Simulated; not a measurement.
# BFH4OSi: molecular dynamics, part 2 of 2

Aim: follow the molecule's vibrations and see whether its bonds hold. The start is relaxed first. Runs: 400 steps of 0.5 fs at constant energy, with velocities drawn for 2000 K; 400 steps of 0.25 fs at constant energy, with velocities drawn for 300 K. SMILES of the start: FBO[SiH3].

UKS B3LYP-D4/STO-3G. Earlier steps stand in the parts before.

## (10) The log goes on: dynamics from the last frame of an earlier run

The log, continued, shortened:

```text
md step    81: t =    20.25 fs  T =   248.2 K  F+E_penalty+E_count = -13218.54929558 eV  E_kin = 0.192521 eV  conserved = -13218.35677446 eV  (21 SCF iters)
[...]
md step   107: t =    26.75 fs  T =   527.7 K  F+E_penalty+E_count = -13218.76615001 eV  E_kin = 0.409284 eV  conserved = -13218.35686595 eV  (23 SCF iters)
[...]
md step   133: t =    33.25 fs  T =   343.4 K  F+E_penalty+E_count = -13218.62314544 eV  E_kin = 0.266346 eV  conserved = -13218.35679975 eV  (20 SCF iters)
[...]
md step   159: t =    39.75 fs  T =   271.5 K  F+E_penalty+E_count = -13218.56734565 eV  E_kin = 0.210571 eV  conserved = -13218.35677474 eV  (21 SCF iters)
[...]
md step   183: t =    45.75 fs  T =   562.2 K  F+E_penalty+E_count = -13218.79289484 eV  E_kin = 0.435994 eV  conserved = -13218.35690077 eV  (21 SCF iters)
md step   184: t =    46.00 fs  T =   555.9 K  F+E_penalty+E_count = -13218.78800289 eV  E_kin = 0.431141 eV  conserved = -13218.35686231 eV  (20 SCF iters)
```

## (11) The output, continued: dynamics from the last frame of an earlier run

Output, continued, shortened:

```text
md step   185: t =    46.25 fs  T =   550.4 K  F+E_penalty+E_count = -13218.78371308 eV  E_kin = 0.426883 eV  conserved = -13218.35682993 eV  (20 SCF iters)
[...]
md step   206: t =    51.50 fs  T =   469.0 K  F+E_penalty+E_count = -13218.72067571 eV  E_kin = 0.363773 eV  conserved = -13218.35690299 eV  (21 SCF iters)
[...]
md step   227: t =    56.75 fs  T =   440.5 K  F+E_penalty+E_count = -13218.69863351 eV  E_kin = 0.341618 eV  conserved = -13218.35701598 eV  (20 SCF iters)
[...]
md step   248: t =    62.00 fs  T =   495.8 K  F+E_penalty+E_count = -13218.74158198 eV  E_kin = 0.384554 eV  conserved = -13218.35702826 eV  (22 SCF iters)
[...]
md step   399: t =    99.75 fs  T =   499.3 K  F+E_penalty+E_count = -13218.74434867 eV  E_kin = 0.387247 eV  conserved = -13218.35710151 eV  (21 SCF iters)
[...]
md step   400: t =   100.00 fs  T =   516.6 K  F+E_penalty+E_count = -13218.75780723 eV  E_kin = 0.400676 eV  conserved = -13218.35713084 eV  (22 SCF iters)
Total energy: -13218.75796335 eV, -485.7803951572 hartree
Atom 0 at    -1.523539    -1.784460     1.511489 Å, force     0.685644     1.064600    -0.615489 eV/Å
Atom 1 at    -1.229022    -0.656005     0.826185 Å, force    -0.380958    -0.492993     0.079961 eV/Å
Atom 2 at    -0.041374    -0.489367     0.224491 Å, force     0.483881    -1.537112     0.334963 eV/Å
Atom 3 at     0.536317     0.529927    -0.968810 Å, force    -0.623448     1.030047    -0.444456 eV/Å
Atom 4 at    -2.046954     0.183174     0.737071 Å, force    -0.402068     0.150022     0.103917 eV/Å
Atom 5 at     1.291363     1.555177    -0.309511 Å, force     0.298850     0.193915     0.112339 eV/Å
Atom 6 at     1.326201    -0.040832    -2.037392 Å, force     0.133333    -0.605665     0.432833 eV/Å
Atom 7 at    -0.583748     1.126596    -1.650628 Å, force    -0.195234     0.197186    -0.004067 eV/Å
Dipole moment:     0.227183     0.118398    -0.226972 e Å
```

Wall time 9 min (1 thread of Intel Xeon 6975P-C (Granite Rapids), shared host); peak memory 0.14 GiB.

## (12) What the atoms did

The trajectory, every 21 steps (energies from step 0):

| time (fs) | T (K) | potential energy change (meV/atom) | total energy change (meV/atom) |
| --- | --- | --- | --- |
| 0.0 | 300 | 0.0 | 0.00 |
| 5.2 | 357 | -5.6 | -0.01 |
| 10.5 | 683 | -37.1 | -0.02 |
| 15.8 | 307 | -0.7 | 0.01 |
| 21.0 | 276 | 2.4 | 0.02 |
| 26.2 | 538 | -23.0 | 0.00 |
| 31.5 | 493 | -18.8 | -0.02 |
| 36.8 | 315 | -1.5 | -0.01 |
| 42.0 | 385 | -8.2 | 0.01 |
| 47.2 | 547 | -23.9 | 0.01 |
| 52.5 | 384 | -8.1 | 0.02 |
| 57.8 | 432 | -12.8 | 0.00 |
| 63.0 | 489 | -18.3 | -0.01 |
| 68.2 | 497 | -19.1 | -0.01 |
| 73.5 | 487 | -18.1 | -0.01 |
| 78.8 | 250 | 4.9 | 0.02 |
| 84.0 | 463 | -15.8 | 0.01 |
| 89.2 | 541 | -23.4 | -0.01 |
| 94.5 | 273 | 2.6 | -0.01 |
| 99.8 | 499 | -19.3 | -0.02 |
| 100.0 | 517 | -21.0 | -0.03 |

time (fs), T (K) and a bar:
```
      0.0        300 ####
      4.2        255 
      8.8        592 ##########################
     13.0        535 ######################
     17.5        273 ##
     21.8        330 ######
     26.0        543 ######################
     30.5        534 ######################
     34.8        274 ##
     39.2        279 ##
     43.5        531 #####################
     47.8        557 #######################
     52.2        403 ############
     56.5        437 ##############
     60.8        450 ###############
     65.2        404 ############
     69.5        524 #####################
     74.0        480 ##################
     78.2        256 
     82.5        389 ###########
     87.0        643 ##############################
     91.2        347 #######
     95.8        251 
    100.0        517 ####################
```

## (13) Snapshots as a file

Extended XYZ, with forces in eV/Å:

```xyz
8
time_fs=12.5 T=588 dE=-0.2237
F    -1.491   -1.605    1.588   -0.265   -0.164    0.223
B    -1.196   -0.693    0.683   -0.507    0.992   -0.814
O    -0.006   -0.775    0.050    0.807   -0.429   -0.043
Si    0.490    0.579   -0.879   -0.967    0.268   -0.024
H    -1.949    0.205    0.353    0.142   -0.801    0.708
H     0.691    1.615    0.136    0.254    0.009   -0.625
H     1.678    0.277   -1.672   -0.271    0.002    0.351
H    -0.667    0.903   -1.741    0.806    0.122    0.225
8
time_fs=25.0 T=553 dE=-0.1962
F    -1.550   -1.626    1.591    1.053    0.026   -0.108
B    -1.144   -0.692    0.731   -1.573   -0.118   -0.956
O     0.046   -0.760    0.043   -0.768   -0.398    1.375
Si    0.480    0.586   -0.895   -0.114    0.951   -0.211
H    -2.054    0.068    0.433    1.099    0.000    0.185
H     0.809    1.715   -0.019   -0.014   -0.365   -0.258
H     1.673    0.189   -1.629   -0.363    0.105   -0.066
H    -0.678    0.990   -1.711    0.681   -0.201    0.039
8
time_fs=37.5 T=318 dE=-0.0143
F    -1.549   -1.650    1.584    0.054    0.148   -0.870
B    -1.190   -0.720    0.694    0.418    1.284    1.440
O     0.056   -0.776    0.126   -0.257    0.991   -1.090
Si    0.470    0.612   -0.911    0.993   -1.140   -0.770
H    -1.773    0.339    0.653   -0.366   -0.877   -0.207
H     1.024    1.760   -0.217   -0.357   -0.227    0.329
H     1.544    0.081   -1.742   -0.048    0.015    0.414
H    -0.456    1.063   -1.946   -0.437   -0.193    0.752
8
time_fs=50.0 T=577 dE=-0.2149
F    -1.534   -1.674    1.532    0.087   -0.392    0.542
B    -1.181   -0.652    0.782    0.070    0.274   -1.274
O     0.035   -0.714    0.143   -0.496    0.458    0.184
Si    0.492    0.583   -0.937   -0.810   -1.120    1.426
H    -2.010    0.194    0.572    0.526   -0.102    0.184
H     0.900    1.643   -0.041    0.347    0.240   -0.366
H     1.564   -0.027   -1.708   -0.227    0.506   -0.196
H    -0.749    0.965   -1.593    0.503    0.135   -0.500
8
time_fs=62.5 T=498 dE=-0.1538
F    -1.505   -1.704    1.495    0.211    0.676   -0.019
B    -1.183   -0.609    0.793   -1.329   -1.141    0.187
O    -0.005   -0.625    0.165    0.798   -1.207    0.508
Si    0.488    0.525   -0.912    0.366    2.477   -1.877
H    -2.005    0.225    0.619    0.097    0.179    0.220
H     1.061    1.667   -0.243   -0.074   -0.004    0.380
H     1.488    0.193   -1.901    0.042   -0.879    0.365
H    -0.622    1.007   -1.714   -0.111   -0.102    0.236
8
time_fs=75.0 T=442 dE=-0.1099
F    -1.477   -1.719    1.479   -0.984   -0.654    0.345
B    -1.265   -0.629    0.774    2.351    0.156    0.661
O    -0.007   -0.621    0.225   -0.868    0.669   -0.665
Si    0.496    0.556   -0.943    0.093   -1.506    0.436
H    -1.902    0.335    0.901   -0.844    0.281   -0.393
H     1.184    1.618   -0.252    0.117    0.186   -0.112
H     1.381   -0.344   -1.678    0.052    0.806   -0.302
H    -0.593    1.049   -1.764    0.083    0.062    0.029
8
time_fs=87.5 T=645 dE=-0.2676
F    -1.504   -1.758    1.481    0.217    0.240    0.469
B    -1.226   -0.612    0.859   -0.057   -1.368   -0.949
O    -0.034   -0.568    0.223    0.381    0.496   -0.042
Si    0.516    0.548   -0.962    0.193   -0.641    0.124
H    -2.114    0.116    0.691   -0.273    0.936    0.109
H     1.289    1.605   -0.371    0.041    0.171    0.288
H     1.422   -0.230   -1.804   -0.377    0.205    0.100
H    -0.570    1.125   -1.716   -0.125   -0.038   -0.101
8
time_fs=100.0 T=517 dE=-0.1682
F    -1.524   -1.784    1.512    0.686    1.065   -0.616
B    -1.229   -0.656    0.826   -0.381   -0.493    0.080
O    -0.041   -0.489    0.225    0.484   -1.537    0.335
Si    0.536    0.530   -0.969   -0.623    1.030   -0.445
H    -2.047    0.183    0.737   -0.402    0.150    0.104
H     1.291    1.555   -0.309    0.299    0.194    0.112
H     1.326   -0.041   -2.037    0.133   -0.606    0.433
H    -0.584    1.127   -1.651   -0.195    0.197   -0.004
```

Reading of run 2. The temperature starts at 300 K and averages 419 K in the second half, where it ranges from 244 to 646 K; the start was no minimum (force components up to 1.7 eV/Å), and the potential energy that it sheds (12 meV/atom) turns into motion, which in so few atoms is no thermal temperature. The total energy strays from its start by at most 0.03 meV/atom, under 0.1 % of the mean kinetic energy, so a step of 0.25 fs is short enough over this time. No bond forms or breaks.

## (14) What came out

The summary covers parts 1 to 2.

| quantity | value |
| --- | --- |
| relaxation of the start | 16 moves, 1.440 eV lower |
| run 1: length | 400 steps of 0.5 fs |
| run 1: temperature, first and last step | 2000 and 1452 K |
| run 1: temperature, second half | mean 1080 K, from 606 to 1623 K |
| run 1: potential energy, second half | +89 meV/atom from this run's first step |
| run 1: largest change of the total energy | 0.29 meV/atom |
| run 1: bonds formed or broken | 0 |
| run 2: length | 400 steps of 0.25 fs |
| run 2: temperature, first and last step | 300 and 517 K |
| run 2: temperature, second half | mean 419 K, from 244 to 646 K |
| run 2: potential energy, second half | -12 meV/atom from this run's first step |
| run 2: largest change of the total energy | 0.03 meV/atom |
| run 2: bonds formed or broken | 0 |

What this shows: Mean temperatures of the second halves: 1080 K, 419 K. No bond formed or broke in any run. Averages from a run of 100 fs with 8 atoms are rough. The nuclei move classically, without zero-point motion, which matters most for hydrogen. The basis is very small, so the numbers are rough.
